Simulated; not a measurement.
**Ca₂Si: a normal mode against strain**

Program: an electronic-structure code. Level of theory: DFT PBE, scalar-relativistic, plane waves, PAW. These are calculated values, not measurements.

**1. The starting structure**

It takes space group Fm-3m (No. 225, cubic). Conventional cell: a = 7.165 Å, b = 7.165 Å, c = 7.165 Å, α = 90.00°, β = 90.00°, γ = 90.00°. Ca (site symmetry -43m) has 4 Si at 3.10 Å as nearest neighbours. Si (site symmetry m-3m) is surrounded by 8 Ca at 3.10 Å.

As a file:

```
Ca Si
1.0
     0.00000    3.58266    3.58266
     3.58266    0.00000    3.58266
     3.58266    3.58266    0.00000
Ca Si
2 1
Cartesian
  5.3740 5.3740 5.3740
  1.7913 1.7913 1.7913
  0.0000 0.0000 0.0000
```

It goes back to a database entry, which need not be the stable form.

It is the result of an earlier relaxation at this level (volume 30.66 Å³/atom; gap on the mesh: 0.56 eV).

**2. Setting up the map**

The energy is mapped over a normal mode and a strain (zone-centre modes of the cell shown) (x along [1 0 0], y along [0 1 0], z along [0 0 1] of the conventional cell).

First coordinate, amplitude of mode 7 (215 cm⁻¹), largest displacement in the unstrained cell: 11 values from −0.305 Å. Second coordinate, strain +e along z and -e/2 along x and y: 7 values from −7.00 %.

Nothing else is relaxed (the pattern is fixed in fractional coordinates). Energies count from the relaxed high-symmetry cell. Points are written as (first, second).

The modes come from a phonon run on the reference cell, made beforehand.

Displacement patterns for an amplitude of 1 (Å):

```csv
atom,x1,y1,z1
Ca1,-0.350,0.000,0.000
Ca2,-0.350,0.000,0.000
Si3,1.000,0.000,0.000
```

**3. Grid point (−0.122 Å, 2.33 %)**

Input file input.yaml:

```yaml
crystal:
  lattice:
    - [0.0, 3.5409190428, 3.6661329048]
    - [3.5409190428, 0.0, 3.6661329048]
    - [3.5409190428, 3.5409190428, 0.0]
  atoms:
    - { symbol: Ca, position: [0.7440342782, 0.7559657218, 0.7559657218] }
    - { symbol: Ca, position: [0.2440342782, 0.2559657218, 0.2559657218] }
    - { symbol: Si, position: [0.0170264695, -0.0170264695, -0.0170264695] }
basis:
  ecutwfc: 420
kpoints:
  mp_grid: { grid: [8, 8, 8] }
hamiltonian:
  xc: pbe
scf:
  occupations: { method: gaussian, width: 0.05 }
output:
  forces: true
  stress: true
  eigenvalues: true
```

The run is started by

```
dft run input.yaml --threads 1 --pin off --max-ram 2048MiB --backend cpu --events-out ev --progress --plain --runs-dir out
```

**Question.** How long does this run take on 1 thread of Intel Xeon Platinum 8488C (Sapphire Rapids), shared host, and how much memory does it need?

About 9.2 s, with a peak of 0.49 GiB.
